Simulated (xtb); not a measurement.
# GFN2-xTB run of B2H2S2Cl4 ((Cl2B-mu-SH)2)

We compute a structure relaxation of B2H2S2Cl4 ((Cl2B-mu-SH)2). 

The calculation is run with xtb 6.7.1.

2 further runs of the same task are left out: 2 set aside as unsound or not needed.

## Step 1: Starting point

B2H2S2Cl4: 10 atoms, total charge 0, spin state singlet. All atoms were displaced at random from a relaxed shape. The run starts from this shape.

Bond lengths: B1–Cl2 1.599 Å, B1–Cl3 1.754 Å, B1–S4 2.099 Å, S4–B5 1.957 Å, B5–Cl6 1.830 Å, B5–Cl7 1.711 Å, B1–S8 2.219 Å, B5–S8 2.073 Å, S4–H9 1.277 Å, S8–H10 1.458 Å. Some angles: Cl2–B1–Cl3 122.4°, Cl2–B1–S4 113.7°, Cl2–B1–S8 110.7°, Cl3–B1–S4 108.7°, Cl3–B1–S8 106.1°, S4–B1–S8 90.4°, B1–S4–B5 88.3°, S4–B5–Cl6 109.4°, S4–B5–Cl7 112.6°, S4–B5–S8 98.9°.

## Step 2: A structure relaxation at GFN2-xTB

detailed.inp reads:

```
$opt
   hessian=old
$end
```

geom.xyz reads:

```xyz
10
B2Cl4H2S2
B     -0.63264    -1.27939     0.39259
Cl     0.18636    -2.64944     0.48846
Cl    -2.36400    -1.19821     0.66350
S      0.28175     0.32094     1.39629
B      0.54484     1.18428    -0.34034
Cl     2.33523     1.28091    -0.70785
Cl    -0.27150     2.68312    -0.46064
S     -0.26843    -0.28444    -1.55663
H     -0.76858     0.94931     1.76201
H      0.93682    -1.07660    -1.76792
```

Launch:

```bash
$ xtb --input detailed.inp -o normal --gfn 2 -- geom.xyz > out.txt 2> xtb.err
```

Log:

```text
* xtb version 6.7.1
[...]
          :  # basis functions                  70          :
[...]
          :  # electrons                        48          :
[...]
          :  Hamiltonian                  GFN2-xTB          :
[...]
          :  net charge                          0          :
          :  unpaired electrons                  0          :
[...]
   *** convergence criteria satisfied after 18 iterations ***
[...]
   *** GEOMETRY OPTIMIZATION CONVERGED AFTER 12 ITERATIONS ***
[...]
   *** convergence criteria satisfied after 3 iterations ***
[...]
         ::                     SUMMARY                     ::
         :::::::::::::::::::::::::::::::::::::::::::::::::::::
         :: total energy             -28.323134887200 Eh    ::
         :: gradient norm              0.000579057287 Eh/a0 ::
         :: HOMO-LUMO gap              4.733199432975 eV    ::
         ::.................................................::
         :: SCC energy               -28.365787157597 Eh    ::
         :: -> isotropic ES            0.094472670088 Eh    ::
         :: -> anisotropic ES         -0.001803315189 Eh    ::
         :: -> anisotropic XC         -0.001220113022 Eh    ::
         :: -> dispersion             -0.014947882337 Eh    ::
         :: repulsion energy           0.042652270397 Eh    ::
         :: add. restraining           0.000000000000 Eh    ::
         :: total charge              -0.000000000000 e     ::
         :::::::::::::::::::::::::::::::::::::::::::::::::::::
[...]
        24        2.0000           -0.4422738             -12.0349 (HOMO)
        25                         -0.2683319              -7.3017 (LUMO)
[...]
     #   Z          covCN         q      C6AA      α(0)
     1   5 B        3.302     0.417    15.414     6.547
     2  17 Cl       0.930    -0.247   106.965    15.823
     3  17 Cl       0.932    -0.248   107.013    15.826
     4  16 S        2.791    -0.131   146.537    20.374
     5   5 B        3.302     0.417    15.414     6.547
     6  17 Cl       0.930    -0.246   106.961    15.822
     7  17 Cl       0.932    -0.249   107.037    15.828
     8  16 S        2.793    -0.129   146.473    20.370
     9   1 H        0.923     0.208     1.059     1.609
    10   1 H        0.923     0.207     1.066     1.615
[...]
     #   Z sym  total        # sym  WBO       # sym  WBO       # sym  WBO
 ---------------------------------------------------------------------------
     1   5 B    3.451 --     2 Cl   1.014     3 Cl   1.012     8 S    0.702
                             4 S    0.699
     2  17 Cl   1.131 --     1 B    1.014
     3  17 Cl   1.129 --     1 B    1.012
     4  16 S    2.523 --     9 H    0.941     5 B    0.702     1 B    0.699
     5   5 B    3.451 --     6 Cl   1.015     7 Cl   1.011     4 S    0.702
                             8 S    0.700
     6  17 Cl   1.131 --     5 B    1.015
     7  17 Cl   1.127 --     5 B    1.011
     8  16 S    2.524 --    10 H    0.942     1 B    0.702     5 B    0.700
     9   1 H    0.957 --     4 S    0.941
    10   1 H    0.957 --     8 S    0.942
 ---------------------------------------------------------------------------
[...]
molecular dipole:
                 x           y           z       tot (Debye)
 q only:        0.064      -0.031       0.024
   full:        0.024      -0.010       0.018       0.080
molecular quadrupole (traceless):
[...]
          | TOTAL ENERGY              -28.323134887200 Eh   |
          | GRADIENT NORM               0.000579057287 Eh/α |
          | HOMO-LUMO GAP               4.733199432975 eV   |
           -------------------------------------------------
[...]
```

Standard error:

```text
normal termination of xtb
```

Run time: 0.51 s. Hardware: 1 thread of Intel Xeon at 2.50GHz (Skylake/Cascade Lake), shared host.

Steps, from the record of the run:

```
step  energy from the first frame kept (eV)
   0                                 0.0000
   1                                -0.2897
   2                                -0.3820
   3                                -0.4558
   4                                -0.4667
   5                                -0.4816
   6                                -0.4857
   7                                -0.4868
   8                                -0.4876
   9                                -0.4879
  10                                -0.4880
  11                                -0.4881
```

After the run. Bond lengths: B1–Cl2 1.765 Å, B1–Cl3 1.766 Å, B1–S4 2.075 Å, S4–B5 2.072 Å, B5–Cl6 1.765 Å, B5–Cl7 1.768 Å, B1–S8 2.072 Å, B5–S8 2.074 Å, S4–H9 1.332 Å, S8–H10 1.333 Å. Some angles: Cl2–B1–Cl3 118.2°, Cl2–B1–S4 110.5°, Cl2–B1–S8 110.7°, Cl3–B1–S4 110.4°, Cl3–B1–S8 110.2°, S4–B1–S8 94.2°, B1–S4–B5 85.8°, S4–B5–Cl6 110.6°, S4–B5–Cl7 110.5°, S4–B5–S8 94.2°.

## Step 3: Outcome

Level: GFN2-xTB.

```
                      quantity          value
       total energy at the end   -28.32313 Eh
                 dipole moment         0.08 D
                   HOMO energy      -12.03 eV
                   LUMO energy       -7.30 eV
                 HOMO–LUMO gap        4.73 eV
             dispersion energy  -39.25 kJ/mol
mean polarisability (D4 model)    120.4 bohr³
```

**Reading.** At the final geometry: Bond lengths: B1–Cl2 1.765 Å, B1–Cl3 1.766 Å, B1–S4 2.075 Å, S4–B5 2.072 Å, B5–Cl6 1.765 Å, B5–Cl7 1.768 Å, B1–S8 2.072 Å, B5–S8 2.074 Å, S4–H9 1.332 Å, S8–H10 1.333 Å. Some angles: Cl2–B1–Cl3 118.2°, Cl2–B1–S4 110.5°, Cl2–B1–S8 110.7°, Cl3–B1–S4 110.4°, Cl3–B1–S8 110.2°, S4–B1–S8 94.2°, B1–S4–B5 85.8°, S4–B5–Cl6 110.6°, S4–B5–Cl7 110.5°, S4–B5–S8 94.2°. The optimisation took 12 steps and changed the energy by -0.488 eV.
